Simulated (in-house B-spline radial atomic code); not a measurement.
# Hs¹⁸⁺: binding energies from hole states

How tightly is each shell of Hs¹⁸⁺ bound, and how much do the other electrons relax when one leaves?

Method: Dirac-Hartree-Fock, average of configuration, Fermi nucleus, basis-set limit. Code: in-house B-spline radial atomic code version 1.

## Step 1: The system

| Quantity | Value |
| --- | --- |
| element | hassium (Z = 108) |
| charge | +18 |
| electrons | 90 |
| configuration | [Rn] 5f4 |
| Hamiltonian | Dirac-Coulomb |
| nucleus | Fermi, rms radius 5.967 fm |

Outer shells as boxes (Hund's rule):

[Rn] 5f4
```
[Rn] core
5f [↑ ][↑ ][↑ ][↑ ][  ][  ][  ]
```

The boxes draw the filling by Hund's rule, which heavy ions in jj coupling don't follow; these runs average over all states of the configuration.

The configuration is taken from the isoelectronic series, and need not be the lowest at this charge.

Input settings:

```ini
Z = 108
electrons = 90.0
configuration = [Rn] 5f4
hamiltonian = dirac
method = hf
spin_polarised = False
nucleus = fermi
rms_radius = 5.966643181944908
mass_number = 269
atomic_mass = 269.133649
speed_of_light = 137.035999084
```

The reference is known from an earlier run: -42722.420682 hartree in all. Up to eight levels, counted from the top:

| orbital | occupation | energy (eV) | <r> (bohr) |
| --- | --- | --- | --- |
| 5p3/2 | 4 | -813.29 | 0.5656 |
| 5d3/2 | 4 | -652.19 | 0.5955 |
| 5d5/2 | 6 | -624.99 | 0.6166 |
| 6s1/2 | 2 | -470.11 | 0.9097 |
| 5f5/2 | 1.71429 | -441.46 | 0.6774 |
| 5f7/2 | 2.28571 | -435.39 | 0.6877 |
| 6p1/2 | 2 | -423.44 | 0.9441 |
| 6p3/2 | 4 | -368.85 | 1.066 |

## Step 2: The 5f hole

Settings: those of step 1 with these lines changed.

```diff
@@ -1,4 +1,4 @@
 Z = 108
-electrons = 90.0
-configuration = [Rn] 5f4
+electrons = 89.0
+configuration = 1s2 2s2 2p6 3s2 3p6 3d10 4s2 4p6 4d10 4f14 5s2 5p6 5d10 5f3 6s2 6p6
 hamiltonian = dirac
```

Main fields of the result record, rounded:

```text
{
  "status": "converged",
  "iterations": 9,
  "energy [hartree]": {"total": -42706.3988869, "kinetic": 58641.7789614, "nuclear": -114635.131475, "coulomb": 13894.9236903, "exact_exchange": -607.970063298},
  "breit [hartree]": {"gaunt": 76.89359, "retardation": -7.874232, "frequency_dependence": -2.171964},
  "qed [hartree]": {"self_energy": 71.57506, "uehling": -23.74641, "wichmann_kroll": 1.466912},
  "recoil [hartree]": 0.04416813,
  "total_with_corrections [hartree]": -42590.21175,
  "orbitals [hartree, bohr; first row names the columns]": [
    ["name", "occ", "eps", "<r>"],
    ["1s1/2", 2.0, -6428.9931, 0.010518],
    ["2s1/2", 2.0, -1305.243, 0.043183],
    ["2p1/2", 2.0, -1266.8737, 0.033929],
    ["2p3/2", 4.0, -942.16523, 0.046574],
    ["3s1/2", 2.0, -362.54646, 0.1138],
    ["3p1/2", 2.0, -344.58825, 0.10571],
    ["3p3/2", 4.0, -266.12253, 0.12814],
    ["3d3/2", 4.0, -238.65804, 0.1096],
    ["3d5/2", 6.0, -224.73123, 0.11583],
    ["4s1/2", 2.0, -115.4094, 0.24419],
    ["4p1/2", 2.0, -106.80109, 0.24022],
    ["4p3/2", 4.0, -84.463809, 0.28051],
    ["4d3/2", 4.0, -71.114128, 0.27249],
    ["4d5/2", 6.0, -67.342862, 0.28355],
    ["4f5/2", 6.0, -49.831077, 0.26365],
    ["4f7/2", 8.0, -48.749644, 0.26881],
    ["5s1/2", 2.0, -41.476239, 0.48277],
    ["5p1/2", 2.0, -37.569868, 0.49146],
    ["5p3/2", 4.0, -31.096088, 0.56354],
    ["5d3/2", 4.0, -25.140918, 0.59237],
    ["5d5/2", 6.0, -24.12898, 0.61296],
    ["5f5/2", 1.2857, -17.376524, 0.66965],
    ["5f7/2", 1.7143, -17.147852, 0.67954],
    ["6s1/2", 2.0, -18.276413, 0.90028],
    ["6p1/2", 2.0, -16.535202, 0.93288],
    ["6p3/2", 4.0, -14.459267, 1.051]
  ],
  "sum_r [bohr^k]": {"-1": 1062.044, "1": 31.20706, "2": 19.75658},
  "energy_minus_base [hartree]": 16.0217948,
  "energy_minus_base_with_corrections [hartree]": 16.0316587
}
```

Run time: 2 s. Hardware: 1 thread, shared host.

energy_minus_base is the energy less that of the reference run.

## Step 3: The 6s hole

Settings: those of step 2 with these lines changed.

```diff
@@ -2,3 +2,3 @@
 electrons = 89.0
-configuration = 1s2 2s2 2p6 3s2 3p6 3d10 4s2 4p6 4d10 4f14 5s2 5p6 5d10 5f3 6s2 6p6
+configuration = 1s2 2s2 2p6 3s2 3p6 3d10 4s2 4p6 4d10 4f14 5s2 5p6 5d10 5f4 6s1 6p6
 hamiltonian = dirac
```

Results of the run:

```text
{
  "status": "converged",
  "iterations": 9,
  "energy [hartree]": {"total": -42705.169804, "kinetic": 58630.7211059, "nuclear": -114642.826538, "coulomb": 13914.198506, "exact_exchange": -607.262878357},
  "breit [hartree]": {"gaunt": 76.86446, "retardation": -7.870762, "frequency_dependence": -2.172075},
  "qed [hartree]": {"self_energy": 71.54174, "uehling": -23.73485, "wichmann_kroll": 1.466259},
  "recoil [hartree]": 0.04416706,
  "total_with_corrections [hartree]": -42589.0308541,
  "orbitals [hartree, bohr; first row names the columns]": [
    ["name", "occ", "eps", "<r>"],
    ["1s1/2", 2.0, -6428.821, 0.010518],
    ["2s1/2", 2.0, -1304.9983, 0.043182],
    ["2p1/2", 2.0, -1266.651, 0.033928],
    ["2p3/2", 4.0, -941.92201, 0.046572],
    ["3s1/2", 2.0, -362.25262, 0.1138],
    ["3p1/2", 2.0, -344.30621, 0.10571],
    ["3p3/2", 4.0, -265.83827, 0.12814],
    ["3d3/2", 4.0, -238.37905, 0.1096],
    ["3d5/2", 6.0, -224.45053, 0.11583],
    ["4s1/2", 2.0, -115.13128, 0.24426],
    ["4p1/2", 2.0, -106.53414, 0.24026],
    ["4p3/2", 4.0, -84.204228, 0.28056],
    ["4d3/2", 4.0, -70.857359, 0.27257],
    ["4d5/2", 6.0, -67.087808, 0.28364],
    ["4f5/2", 6.0, -49.576023, 0.26375],
    ["4f7/2", 8.0, -48.495517, 0.26892],
    ["5s1/2", 2.0, -41.24175, 0.48411],
    ["5p1/2", 2.0, -37.365083, 0.49215],
    ["5p3/2", 4.0, -30.913981, 0.56415],
    ["5d3/2", 4.0, -24.990372, 0.59365],
    ["5d5/2", 6.0, -23.983331, 0.61432],
    ["5f5/2", 1.7143, -17.223296, 0.6728],
    ["5f7/2", 2.2857, -16.996675, 0.68283],
    ["6s1/2", 1.0, -18.216192, 0.90251],
    ["6p1/2", 2.0, -16.369693, 0.93737],
    ["6p3/2", 4.0, -14.332323, 1.0576]
  ],
  "sum_r [bohr^k]": {"-1": 1062.115, "1": 31.05543, "2": 19.50754},
  "energy_minus_base [hartree]": 17.2508776,
  "energy_minus_base_with_corrections [hartree]": 17.2125546
}
```

It took 2 s on 1 thread, shared host.

## Step 4: The 6p1/2 hole

In configurations, a minus sign after the shell means j = l − 1/2 and a plus sign j = l + 1/2; the count of electrons follows.

Settings: those of step 3 with these lines changed.

```diff
@@ -2,3 +2,3 @@
 electrons = 89.0
-configuration = 1s2 2s2 2p6 3s2 3p6 3d10 4s2 4p6 4d10 4f14 5s2 5p6 5d10 5f4 6s1 6p6
+configuration = 1s2 2s2 2p6 3s2 3p6 3d10 4s2 4p6 4d10 4f14 5s2 5p6 5d10 5f4 6s2 6p-1 6p+4
 hamiltonian = dirac
```

Results of the run:

```text
{
  "status": "converged",
  "iterations": 9,
  "energy [hartree]": {"total": -42706.8848169, "kinetic": 58633.2102392, "nuclear": -114649.453793, "coulomb": 13916.9373889, "exact_exchange": -607.578652355},
  "breit [hartree]": {"gaunt": 76.85317, "retardation": -7.870393, "frequency_dependence": -2.17295},
  "qed [hartree]": {"self_energy": 71.56514, "uehling": -23.74285, "wichmann_kroll": 1.466654},
  "recoil [hartree]": 0.04418674,
  "total_with_corrections [hartree]": -42590.7418579,
  "orbitals [hartree, bohr; first row names the columns]": [
    ["name", "occ", "eps", "<r>"],
    ["1s1/2", 2.0, -6428.8133, 0.010518],
    ["2s1/2", 2.0, -1304.9787, 0.043182],
    ["2p1/2", 2.0, -1266.6148, 0.033928],
    ["2p3/2", 4.0, -941.89522, 0.046572],
    ["3s1/2", 2.0, -362.22852, 0.1138],
    ["3p1/2", 2.0, -344.26439, 0.10571],
    ["3p3/2", 4.0, -265.80698, 0.12814],
    ["3d3/2", 4.0, -238.34427, 0.1096],
    ["3d5/2", 6.0, -224.41792, 0.11583],
    ["4s1/2", 2.0, -115.10869, 0.24422],
    ["4p1/2", 2.0, -106.48822, 0.2403],
    ["4p3/2", 4.0, -84.173389, 0.28057],
    ["4d3/2", 4.0, -70.820059, 0.27256],
    ["4d5/2", 6.0, -67.055114, 0.28364],
    ["4f5/2", 6.0, -49.540022, 0.26375],
    ["4f7/2", 8.0, -48.46176, 0.26893],
    ["5s1/2", 2.0, -41.231328, 0.48345],
    ["5p1/2", 2.0, -37.311834, 0.49307],
    ["5p3/2", 4.0, -30.893953, 0.56459],
    ["5d3/2", 4.0, -24.952184, 0.59334],
    ["5d5/2", 6.0, -23.96195, 0.61479],
    ["5f5/2", 1.7143, -17.188159, 0.67273],
    ["5f7/2", 2.2857, -16.975751, 0.68348],
    ["6s1/2", 2.0, -18.084531, 0.90387],
    ["6p1/2", 1.0, -16.465568, 0.9358],
    ["6p3/2", 4.0, -14.364107, 1.0561]
  ],
  "sum_r [bohr^k]": {"-1": 1062.177, "1": 31.02096, "2": 19.43222},
  "energy_minus_base [hartree]": 15.5358648,
  "energy_minus_base_with_corrections [hartree]": 15.5015508
}
```

It took 2 s on 1 thread, shared host.

## Step 5: The 6p3/2 hole

Input settings:

```ini
Z = 108
electrons = 89.0
configuration = 1s2 2s2 2p6 3s2 3p6 3d10 4s2 4p6 4d10 4f14 5s2 5p6 5d10 5f4 6s2 6p-2 6p+3
hamiltonian = dirac
method = hf
spin_polarised = False
nucleus = fermi
rms_radius = 5.966643181944908
mass_number = 269
atomic_mass = 269.133649
speed_of_light = 137.035999084
```

Results of the run:

```text
{
  "status": "converged",
  "iterations": 9,
  "energy [hartree]": {"total": -42708.8824005, "kinetic": 58642.0113052, "nuclear": -114668.065153, "coulomb": 13924.9905032, "exact_exchange": -607.819055751},
  "breit [hartree]": {"gaunt": 76.87098, "retardation": -7.870318, "frequency_dependence": -2.168743},
  "qed [hartree]": {"self_energy": 71.56802, "uehling": -23.74586, "wichmann_kroll": 1.466871},
  "recoil [hartree]": 0.04415608,
  "total_with_corrections [hartree]": -42592.7172925,
  "orbitals [hartree, bohr; first row names the columns]": [
    ["name", "occ", "eps", "<r>"],
    ["1s1/2", 2.0, -6428.6738, 0.010518],
    ["2s1/2", 2.0, -1304.8721, 0.043182],
    ["2p1/2", 2.0, -1266.5181, 0.033928],
    ["2p3/2", 4.0, -941.78713, 0.046573],
    ["3s1/2", 2.0, -362.12875, 0.1138],
    ["3p1/2", 2.0, -344.17658, 0.10571],
    ["3p3/2", 4.0, -265.70478, 0.12815],
    ["3d3/2", 4.0, -238.24845, 0.1096],
    ["3d5/2", 6.0, -224.31883, 0.11583],
    ["4s1/2", 2.0, -115.01185, 0.24423],
    ["4p1/2", 2.0, -106.40804, 0.24026],
    ["4p3/2", 4.0, -84.074116, 0.28061],
    ["4d3/2", 4.0, -70.730945, 0.27258],
    ["4d5/2", 6.0, -66.959961, 0.28366],
    ["4f5/2", 6.0, -49.448666, 0.26377],
    ["4f7/2", 8.0, -48.367398, 0.26895],
    ["5s1/2", 2.0, -41.140438, 0.48362],
    ["5p1/2", 2.0, -37.25237, 0.49237],
    ["5p3/2", 4.0, -30.800045, 0.56597],
    ["5d3/2", 4.0, -24.887067, 0.59447],
    ["5d5/2", 6.0, -23.878956, 0.61511],
    ["5f5/2", 1.7143, -17.126742, 0.67435],
    ["5f7/2", 2.2857, -16.897438, 0.68418],
    ["6s1/2", 2.0, -18.053627, 0.90346],
    ["6p1/2", 2.0, -16.369594, 0.93761],
    ["6p3/2", 3.0, -14.336572, 1.0563]
  ],
  "sum_r [bohr^k]": {"-1": 1062.349, "1": 30.91992, "2": 19.20189},
  "energy_minus_base [hartree]": 13.5382811,
  "energy_minus_base_with_corrections [hartree]": 13.5261162
}
```

It took 2 s on 1 thread, shared host.

## Step 6: Binding energies

| hole | ΔSCF (eV) | with Breit, QED, recoil (eV) | −ε of the parent (eV) | −ε less ΔSCF (eV) |
| --- | --- | --- | --- | --- |
| 5f | 435.98 | 436.24 | - | - |
| 6s | 469.42 | 468.38 | 470.11 | 0.69 |
| 6p1/2 | 422.75 | 421.82 | 423.44 | 0.69 |
| 6p3/2 | 368.40 | 368.06 | 368.85 | 0.45 |

**Reading.** Koopmans' values overshoot, as they freeze the orbitals; relaxation lowers the cost by 0.7 eV for 6s and 0.45 eV for 6p3/2. A dash stands where an open shell is averaged over j, so that no single parent level belongs to the hole. Values are for the free ion, measured from the vacuum level.
